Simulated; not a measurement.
# LuBrCl: the cost of one run

Program: an electronic-structure code. Level of theory: DFT PBE+D3(BJ), scalar-relativistic, plane waves, PAW. These are calculated values, not measurements.

### Step 1. The system as given

It takes space group P3m1 (No. 156, trigonal). Conventional cell: a = 4.039 Å, b = 4.039 Å, c = 32.000 Å, α = 90.00°, β = 90.00°, γ = 120.00°. Lu (site symmetry 3m) is surrounded by 3 Br at 2.85 Å and 3 Cl at 2.85 Å. Cl (site symmetry 3m) is surrounded by 3 Lu at 2.85 Å. Around Br (site symmetry 3m) lie 3 Lu at 2.85 Å.

Structure file:

```xyz
3
Lattice="4.0390 0.0000 0.0000 -2.0195 3.4978 0.0000 0.0000 0.0000 32.0000" Properties=species:S:1:pos:R:3 pbc="T T T"
Lu    0.0000    0.0000   16.0000
Cl    0.0000    2.3319   17.6445
Br    2.0195    1.1659   14.3555
```

### Step 2. A first look at the start

The sheet is isolated along c: the input cuts the Coulomb interaction between periodic copies.

input.yaml reads:

```yaml
crystal:
  lattice:
    - [4.03896064, 0.0, 0.0]
    - [-2.01948032, 3.4978425191, 0.0]
    - [0.0, 0.0, 32.0]
  atoms:
    - { symbol: Lu, position: [0.0, 0.0, 0.5], spin: 1.0 }
    - { symbol: Cl, position: [0.3333333333, 0.6666666667, 0.5513918383] }
    - { symbol: Br, position: [0.6666666667, 0.3333333333, 0.4486081617] }
  periodic: [true, true, false]
basis:
  ecutwfc: 420
kpoints:
  mp_grid: { grid: [6, 6, 1] }
hamiltonian:
  xc: pbe
  dispersion: d3bj
scf:
  occupations: { method: gaussian, width: 0.1 }
  lower_state_search: "off"
output:
  forces: true
  stress: true
  eigenvalues: true
  populations: true
magnetization:
  spin_polarized: true
```

Launch:

```bash
$ dft run input.yaml --threads 4 --pin off --max-ram 10240MiB --backend cpu --events-out ev --progress --plain --runs-dir out
```

What time and memory should one allow on 4 threads of Intel Xeon at 2.60GHz (Ice Lake), shared host?

About 9.3 s, with a peak of 0.83 GiB.
